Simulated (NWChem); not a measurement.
```csv
,SMILES,formula,geometry optimised at
A,[nH]1nccc1,C3H4N2,PBE0/def2-SVP
B,[CH3][AlH][CH3],C2H7Al,PBE-D3(BJ)/def2-SVP
C,CN(C)C=O,C3H7NO,PBE0/def2-SVP
D,[Si](F)F,"SiF2, singlet",B3LYP/6-31G* (spherical d)
```

Task: Rank by lowest singlet excitation energy, lowest first, as NWChem gives it at PBE/3-21G, TDA. Flexible species stand in one conformer each, which need not be the lowest.

Result: B (4.86 eV), D (5.13 eV), C (5.88 eV), A (6.50 eV)
